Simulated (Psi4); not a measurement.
# CaI (SMILES [Ca][I]): UHF/def2-TZVPP (core potential, sweep point 4)

What is the vertical ionisation energy of CaI at UHF/def2-TZVPP (core potential, sweep point 4)? 

Program for the calculation: Psi4 1.11.

### Step 1. Starting point

CaI has 2 atoms, charge 0, and is taken as a doublet. SMILES: `[Ca][I]`. The shape comes from GFN2-xTB, which is rough for such elements, and wasn't checked as a minimum.

Bond lengths: Ca1–I2 2.927 Å.

### Step 2. A single-point energy at UHF/def2-TZVPP (core potential, sweep point 4)

calc.inp reads:

```
memory 1600 MB

molecule {
  0 2
  Ca     0.000000     0.000000     0.000000
  I      0.000000     0.000000     2.927200
  symmetry c1
}

set {
  reference uhf
  puream    true
  scf_type  pk
  maxiter   150
}

E, wfn = energy("scf/def2-TZVPP", return_wfn=True)
```

Run with:

```console
$ psi4 -i calc.inp -o calc.out -n 1
```

calc.out:

```text
[...]
    !!!  WARNING: ECP capability is in beta. Please check occupations closely.  !!!
[...]
  Running in c1 symmetry.
[...]
  Nuclear repulsion =   90.389657466179287
[...]
  Multiplicity = 2
[...]
  Nalpha       = 23
  Nbeta        = 22
[...]
    Number of basis functions: 86
[...]
   @UHF iter   1:  -973.31888627976593   -3.23206e+00   7.40423e-03 DIIS/ADIIS
[...]
   @UHF iter  10:  -973.50533983283697   -2.56082e-08   2.97500e-07 DIIS
[...]
   @S^2 Observed:                7.506677100E-01
[...]
    Orbital Energies [Eh]
    ---------------------
    Alpha Occupied:
       1A   -149.391223     2A    -16.849745     3A    -13.656799
       4A    -13.656549     5A    -13.656549     6A     -7.677630
       7A     -5.526721     8A     -5.525334     9A     -5.525334
      10A     -2.275979    11A     -2.220933    12A     -2.220204
      13A     -2.220204    14A     -2.218847    15A     -2.218847
      16A     -1.373684    17A     -1.373684    18A     -1.373001
      19A     -0.829500    20A     -0.371900    21A     -0.337221
      22A     -0.337221    23A     -0.227875
    Alpha Virtual:
      24A      0.006254    25A      0.006254    26A      0.036852
[...]
  @UHF Final Energy:  -973.50533983283697
   => Energetics <=
    Nuclear Repulsion Energy =             90.3896574661792869
    One-Electron Energy =               -1625.9289804287548122
    Two-Electron Energy =                 562.0339831297386581
    Total Energy =                       -973.5053398328369667
  UHF NO Occupations:
  HONO-2 :   21  A 1.9999429
  HONO-1 :   22  A 1.9998300
[...]
 Multipole Moments:
 ------------------------------------------------------------------------------------
     Multipole            Electronic (a.u.)      Nuclear  (a.u.)        Total (a.u.)
 ------------------------------------------------------------------------------------
 L = 1.  Multiply by 2.5417464519 to convert [e a0] to [Debye]
 Dipole X            :         -0.0000012            0.0000000           -0.0000012
 Dipole Y            :          0.0000000            0.0000000            0.0000000
 Dipole Z            :         49.1529435          -51.0183281           -1.8653847
 Magnitude           :                                                    1.8653847
[...]
```

Wall time 3.3 s (1 thread of Intel Xeon 6975P-C (Granite Rapids), shared host); peak memory 0.34 GiB.

### Step 3. The singlet cation at the same level

job.dat reads:

```
memory 1.6 GB

molecule system {
  1 1
  Ca     0.000000     0.000000     0.000000
  I      0.000000     0.000000     2.927200
  symmetry c1
}

set {
  basis    def2-TZVPP
  puream   true
  scf_type pk
}

e, wfn = energy('scf', return_wfn=True)
```

Run with:

```console
$ psi4 -i job.dat -o job.out -n 1
```

job.out:

```text
[...]
    !!!  WARNING: ECP capability is in beta. Please check occupations closely.  !!!
[...]
  Running in c1 symmetry.
[...]
  Nuclear repulsion =   90.389657466179287
[...]
  Multiplicity = 1
[...]
  Nalpha       = 22
  Nbeta        = 22
[...]
    Number of basis functions: 86
[...]
   @RHF iter   1:  -973.10476066662102   -3.01793e+00   7.36348e-03 ADIIS/DIIS
[...]
   @RHF iter   8:  -973.28704533259497   -2.59709e-07   7.54700e-07 DIIS
[...]
    Orbital Energies [Eh]
    ---------------------
    Doubly Occupied:
       1A   -149.628236     2A    -17.082692     3A    -13.891361
       4A    -13.891181     5A    -13.891181     6A     -7.829193
       7A     -5.678881     8A     -5.676420     9A     -5.676420
      10A     -2.500451    11A     -2.373375    12A     -2.372113
      13A     -2.372113    14A     -2.369281    15A     -2.369281
      16A     -1.602511    17A     -1.602511    18A     -1.597718
      19A     -0.974116    20A     -0.515121    21A     -0.480403
      22A     -0.480403
[...]
  @RHF Final Energy:  -973.28704533259497
   => Energetics <=
    Nuclear Repulsion Energy =             90.3896574661792869
    One-Electron Energy =               -1617.6434489664522971
    Two-Electron Energy =                 553.9667461676781386
    Total Energy =                       -973.2870453325949711
[...]
 Multipole Moments:
 ------------------------------------------------------------------------------------
     Multipole            Electronic (a.u.)      Nuclear  (a.u.)        Total (a.u.)
 ------------------------------------------------------------------------------------
 L = 1.  Multiply by 2.5417464519 to convert [e a0] to [Debye]
 Dipole X            :          0.0000001            0.0000000            0.0000001
 Dipole Y            :         -0.0000000            0.0000000           -0.0000000
 Dipole Z            :         44.2000403          -51.0183281           -6.8182879
 Magnitude           :                                                    6.8182879
[...]
```

Run time: 3.3 s. Hardware: 1 thread of Intel Xeon 6975P-C (Granite Rapids), shared host; peak memory 0.34 GiB.

### Step 4. Results

Level: UHF/def2-TZVPP (core potential, sweep point 4).

| quantity | value |
| --- | --- |
| doublet CaI: total energy | -973.50534 Eh |
| doublet CaI: dipole moment | 4.74 D |
| doublet CaI: HOMO energy (highest over α and β) | -6.20 eV |
| doublet CaI: LUMO energy (lowest over α and β) | -0.17 eV |
| doublet CaI: ⟨S²⟩ | 0.751 |
| singlet cation: total energy | -973.28705 Eh |
| singlet cation: HOMO energy | -13.07 eV |
| singlet cation: LUMO energy | -5.67 eV |
| singlet cation: HOMO–LUMO gap | 7.40 eV |
| vertical ionisation energy (to the singlet cation) | 5.940 eV |

The vertical ionisation energy comes to 5.94 eV (573 kJ/mol). Only the singlet of the ionised species was computed; a triplet could lie lower.
